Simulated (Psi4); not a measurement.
# BrTl (TlBr): SVWN5/def2-TZVPPD (core potential)

Aim: the energy change on altering one bond length of BrTl (TlBr) at SVWN5/def2-TZVPPD (core potential), from 2 runs. 

The results are computed with Psi4 1.11.

## (1) The structure to begin with

BrTl: 2 atoms, total charge 0, spin state singlet. SMILES: `[Br][Tl]`. Geometry: the measured bond length.

Bond lengths: Br1–Tl2 2.618 Å.

## (2) A single-point energy at SVWN5/def2-TZVPPD (core potential)

Input file job.in:

```
memory 1.6 GB

molecule mol {
  0 1
  Br     0.000000     0.000000     0.000000
  Tl     0.000000     0.000000     2.618191
  units angstrom
  symmetry c1
}

set {
  basis def2-TZVPPD
  puream true
  e_convergence 1e-09
  d_convergence 1e-08
  scf_type pk
  dft_radial_points 99
  dft_spherical_points 590
}

e_tot, wfn = energy('scf', dft_functional={"name": "SVWN5", "x_functionals": {"LDA_X": {}}, "c_functionals": {"LDA_C_VWN": {}}}, return_wfn=True)
oeprop(wfn, 'WIBERG_LOWDIN_INDICES', 'QUADRUPOLE', 'DIPOLE', title='SCF')
```

The run is started by

```console
$ psi4 job.in job.out -n 1
```

job.out:

```text
Psi4 1.11 release

   => Loading Basis Set <=

    Name: DEF2-TZVPPD
    Role: ORBITAL
    Keyword: BASIS

    !!!  WARNING: ECP capability is in beta. Please check occupations closely.  !!!

         ---------------------------------------------------------
                                   SCF
                              RKS Reference
                        1 Threads,   1525 MiB Core
         ---------------------------------------------------------

  ==> Geometry <==

    Molecular point group: c1
    Full point group: C_inf_v

    Geometry (in Angstrom), charge = 0, multiplicity = 1:

       Center              X                  Y                   Z               Mass
    ------------   -----------------  -----------------  -----------------  -----------------
         BR           0.000000000000     0.000000000000    -1.890369419383    78.918337600000
         TL           0.000000000000     0.000000000000     0.727821580617   204.974427800000

  Running in c1 symmetry.

  Rotational constants: A = ************  B =      0.04316  C =      0.04316 [cm^-1]
  Rotational constants: A = ************  B =   1293.87184  C =   1293.87184 [MHz]
  Nuclear repulsion =  148.554956396401195

  Charge       = 0
  Multiplicity = 1
  Electrons    = 56
  Nalpha       = 28
  Nbeta        = 28

  ==> Algorithm <==

  SCF Algorithm Type is PK.
  DIIS enabled.
  MOM disabled.
  Fractional occupation disabled.
  Guess Type is SAD.
  Energy threshold   = 1.00e-09
  Density threshold  = 1.00e-08
  Integral threshold = 1.00e-12

  ==> Primary Basis <==

  Basis Set: DEF2-TZVPPD
    Blend: DEF2-TZVPPD
    Number of shells: 37
    Number of basis functions: 113
    Number of Cartesian functions: 131
    Spherical Harmonics?: true
    Max angular momentum: 3

  Core potential: DEF2-TZVPPD
    Number of shells: 4
    Number of ECP primitives: 26
    Number of ECP core electrons: 60
    Max angular momentum: 3

[... 46 lines left out ...]
    Weights Tolerance      =       1.00E-15
[... 49 lines left out ...]
   @RKS iter SAD: -2740.69142058485977   -2.74069e+03   0.00000e+00
[... 1 line left out ...]
   @RKS iter   2: -2741.87601794992543    5.71032e-01   1.93755e-02 DIIS/ADIIS
[... 1 line left out ...]
   @RKS iter   4: -2742.97082020714333   -8.82115e-02   1.28160e-03 DIIS/ADIIS
[... 1 line left out ...]
   @RKS iter   6: -2742.98079787635106   -7.73733e-04   1.16905e-04 DIIS/ADIIS
[... 1 line left out ...]
   @RKS iter   8: -2742.98091474642297   -8.90344e-06   3.60848e-06 DIIS
[... 1 line left out ...]
   @RKS iter  10: -2742.98091484345650   -4.05635e-09   6.36358e-08 DIIS
[... 1 line left out ...]
   @RKS iter  12: -2742.98091484348879   -2.95586e-11   3.27470e-09 DIIS
[... 28 lines left out ...]
    Final Occupation by Irrep:
[... 9 lines left out ...]
    Nuclear Repulsion Energy =            148.5549563964011952
[... 1 line left out ...]
    Two-Electron Energy =                1391.9986225581185408
[... 1 line left out ...]
    Empirical Dispersion Energy =           0.0000000000000000
[... 1 line left out ...]
    Total Energy =                      -2742.9809148434887902
[... 3 lines left out ...]
Properties will be evaluated at   0.000000,   0.000000,   0.000000 [a0]

Properties computed using the SCF density matrix

 Multipole Moments:

 ------------------------------------------------------------------------------------
     Multipole            Electronic (a.u.)      Nuclear  (a.u.)        Total (a.u.)
 ------------------------------------------------------------------------------------

 L = 1.  Multiply by 2.5417464519 to convert [e a0] to [Debye]
 Dipole X            :         -0.0000000            0.0000000           -0.0000000
 Dipole Y            :          0.0000000            0.0000000            0.0000000
 Dipole Z            :         97.7550172          -96.1467642            1.6082530
 Magnitude           :                                                    1.6082530

 ------------------------------------------------------------------------------------

	total time  =          6 seconds =       0.10 minutes

Properties will be evaluated at   0.000000,   0.000000,   0.000000 [a0]

Properties computed using the SCF density matrix

 Multipole Moments:

 ------------------------------------------------------------------------------------
     Multipole            Electronic (a.u.)      Nuclear  (a.u.)        Total (a.u.)
 ------------------------------------------------------------------------------------

 L = 1.  Multiply by 2.5417464519 to convert [e a0] to [Debye]
 Dipole X            :         -0.0000000            0.0000000           -0.0000000
 Dipole Y            :          0.0000000            0.0000000            0.0000000
 Dipole Z            :         97.7550172          -96.1467642            1.6082530
 Magnitude           :                                                    1.6082530

 L = 2.  Multiply by 1.3450342976 to convert [e a0^2] to [Debye ang]
 Quadrupole XX       :        -31.9971087            0.0000000          -31.9971087
 Quadrupole XY       :         -0.0000000            0.0000000           -0.0000000
 Quadrupole XZ       :          0.0000001            0.0000000            0.0000001
[... 5 lines of this table left out ...]
 Traceless ZZ        :       -327.5654630          324.2445642           -3.3208988

 ------------------------------------------------------------------------------------

  Wiberg Bond Indices using Orthogonal Lowdin Orbitals:

  Irrep: 1 Size: 2 x 2

                 1                   2

    1     0.00000000000000     2.23392322431443
    2     2.23392322431443     0.00000000000000

  Atomic Valences:

 #  #
 Irrep: 1
      1:    2.233923224314434
      2:    2.233923224314434

    Psi4 run time: 0:00:06.00
```

It took 7.2 s on 1 thread of AMD EPYC 9R45 (Zen 5), shared host; peak memory 0.62 GiB.

## (3) The distorted shape: energy and forces at SVWN5/def2-TZVPPD (core potential)

Input file brtl.xyz:

```xyz
2
BrTl
Br     0.000000     0.000000    -1.309109
Tl     0.000000     0.000000     2.618191
```

Input file job.py:

```python
import psi4

psi4.set_memory('1600 MB')
psi4.set_num_threads(1)
psi4.set_output_file('psi4.out', False)

with open('brtl.xyz') as f:
    atoms = ''.join(f.readlines()[2:])
m = psi4.geometry('0 1\n' + atoms + 'symmetry c1\nno_reorient\nno_com')

options = {'basis': 'def2-TZVPPD', 'reference': 'rks', 'puream': True, 'e_convergence': 1e-09, 'd_convergence': 1e-08, 'scf_type': 'pk', 'dft_radial_points': 99, 'dft_spherical_points': 590}
psi4.set_options(options)

e, wfn = psi4.gradient('scf', dft_functional={"name": "SVWN5", "x_functionals": {"LDA_X": {}}, "c_functionals": {"LDA_C_VWN": {}}}, return_wfn=True)
psi4.oeprop(wfn, 'MAYER_INDICES', 'LOWDIN_CHARGES', 'QUADRUPOLE')
print('gradient / Eh bohr^-1')
print(e.np.round(6))
print(f'energy = {wfn.energy():.10f} Eh')
```

The run is started by

```console
$ python job.py
```

psi4.out:

```text
Psi4 1.11 release

gradient() will perform analytic gradient computation.

   => Loading Basis Set <=

    Name: DEF2-TZVPPD
    Role: ORBITAL
    Keyword: BASIS

    !!!  WARNING: ECP capability is in beta. Please check occupations closely.  !!!

         ---------------------------------------------------------
                                   SCF
                              RKS Reference
                        1 Threads,   1525 MiB Core
         ---------------------------------------------------------

  ==> Geometry <==

    Molecular point group: c1
    Full point group: C_inf_v

    Geometry (in Angstrom), charge = 0, multiplicity = 1:

       Center              X                  Y                   Z               Mass
    ------------   -----------------  -----------------  -----------------  -----------------
         BR           0.000000000000     0.000000000000    -1.309109000000    78.918337600000
         TL           0.000000000000     0.000000000000     2.618191000000   204.974427800000

  Running in c1 symmetry.

  Rotational constants: A = ************  B =      0.01094  C =      0.01094 [cm^-1]
  Rotational constants: A = ************  B =    328.09751  C =    328.09751 [MHz]
  Nuclear repulsion =   99.036297161523194

  Charge       = 0
  Multiplicity = 1
  Electrons    = 56
  Nalpha       = 28
  Nbeta        = 28

  ==> Algorithm <==

  SCF Algorithm Type is PK.
  DIIS enabled.
  MOM disabled.
  Fractional occupation disabled.
  Guess Type is SAD.
  Energy threshold   = 1.00e-09
  Density threshold  = 1.00e-08
  Integral threshold = 1.00e-12

  ==> Primary Basis <==

  Basis Set: DEF2-TZVPPD
    Blend: DEF2-TZVPPD
    Number of shells: 37
    Number of basis functions: 113
    Number of Cartesian functions: 131
    Spherical Harmonics?: true
    Max angular momentum: 3

[... 52 lines left out ...]
    Weights Tolerance      =       1.00E-15
[... 50 lines left out ...]
   @RKS iter   1: -2742.34977578845201   -1.80873e+00   1.54116e-02 ADIIS/DIIS
[... 2 lines left out ...]
   @RKS iter   4: -2742.81697488866757   -4.64149e-01   2.34896e-03 ADIIS/DIIS
[... 2 lines left out ...]
   @RKS iter   7: -2738.29037824486750    6.65472e-01   1.55108e-02 ADIIS/DIIS
[... 2 lines left out ...]
   @RKS iter  10: -2742.91117939426704   -3.32552e-02   2.38829e-04 ADIIS/DIIS
[... 2 lines left out ...]
   @RKS iter  13: -2742.91205074786694   -1.99803e-05   1.68986e-05 DIIS
[... 2 lines left out ...]
   @RKS iter  16: -2742.91205547418713   -5.85715e-10   2.27958e-08 DIIS
[... 29 lines left out ...]
    Final Occupation by Irrep:
[... 10 lines left out ...]
    One-Electron Energy =               -4082.8452088905050914
[... 2 lines left out ...]
    Empirical Dispersion Energy =           0.0000000000000000
[... 16 lines left out ...]
 Dipole X            :          0.0000001            0.0000000            0.0000001
[... 97 lines left out ...]
    Weights Tolerance      =       1.00E-15
[... 1 line left out ...]
  -Total Gradient:
     Atom            X                  Y                   Z
    ------   -----------------  -----------------  -----------------
       1       -0.000000000186     0.000000000612    -0.025226429921
       2        0.000000000186    -0.000000000611     0.025231586593

	total time  =         11 seconds =       0.18 minutes

Properties will be evaluated at   0.000000,   0.000000,   0.000000 [a0]
OEProp: No title given, name of density matrix used for the following properties is 'SCF density'

 Multipole Moments:

 ------------------------------------------------------------------------------------
     Multipole            Electronic (a.u.)      Nuclear  (a.u.)        Total (a.u.)
 ------------------------------------------------------------------------------------

 L = 1.  Multiply by 2.5417464519 to convert [e a0] to [Debye]
 Dipole X            :          0.0000001            0.0000000            0.0000001
 Dipole Y            :         -0.0000003            0.0000000           -0.0000003
 Dipole Z            :        -13.0091900           17.3159309            4.3067409
 Magnitude           :                                                    4.3067409

 L = 2.  Multiply by 1.3450342976 to convert [e a0^2] to [Debye ang]
 Quadrupole XX       :        -32.5519622            0.0000000          -32.5519622
 Quadrupole XY       :         -0.0000000            0.0000000           -0.0000000
 Quadrupole XZ       :          0.0000004            0.0000000            0.0000004
[... 5 lines of this table left out ...]
 Traceless ZZ        :       -477.2432672          485.5106169            8.2673497

 ------------------------------------------------------------------------------------
  Lowdin Charges: (a.u.)
   Center  Symbol    Alpha    Beta     Spin     Total
       1    BR    17.79478 17.79478  0.00000 -0.58956
       2    TL    10.20522 10.20522  0.00000  0.58956

  Total alpha = 28.00000, Total beta = 28.00000, Total charge = -0.00000

  Mayer Bond Indices:

  Irrep: 1 Size: 2 x 2

                 1                   2

    1     0.00000000000000     0.64959667064524
    2     0.64959667064524     0.00000000000000

  Atomic Valences:

 #  #
 Irrep: 1
      1:    0.649596670645240
      2:    0.649596670645240
```

On the terminal:

```text
gradient / Eh bohr^-1
[[-0.        0.       -0.025226]
 [ 0.       -0.        0.025232]]
energy = -2742.9120554742 Eh
```

Run time: 19 s. Hardware: 1 thread of AMD EPYC 9R45 (Zen 5), shared host; peak memory 0.62 GiB.

## (4) What came out

Level: SVWN5/def2-TZVPPD (core potential).

| quantity | value |
| --- | --- |
| first shape: total energy | -2742.98091 Eh |
| first shape: dipole moment | 4.09 D |
| first shape: HOMO energy | -6.52 eV |
| first shape: LUMO energy | -2.72 eV |
| first shape: HOMO–LUMO gap | 3.80 eV |
| distorted shape: total energy | -2742.91206 Eh |
| distorted shape: dipole moment | 10.95 D |
| distorted shape: HOMO energy | -4.94 eV |
| distorted shape: LUMO energy | -3.97 eV |
| distorted shape: HOMO–LUMO gap | 0.98 eV |
| distorted shape: largest force on an atom | 1.297 eV/Å |
| energy change with the Br1–Tl2 bond stretched from 2.618 to 3.927 Å | 1.874 eV |

In words: One bond (distorted shape) is far stretched, which a spin-restricted single reference describes badly; a broken-symmetry solution may lie lower. With the Br1–Tl2 bond stretched from 2.618 to 3.927 Å the energy rises by 1.87 eV (181 kJ/mol). The first shape isn't relaxed at this level, so the change isn't measured from a minimum. A restricted reference can't describe the breaking bond well at this length.
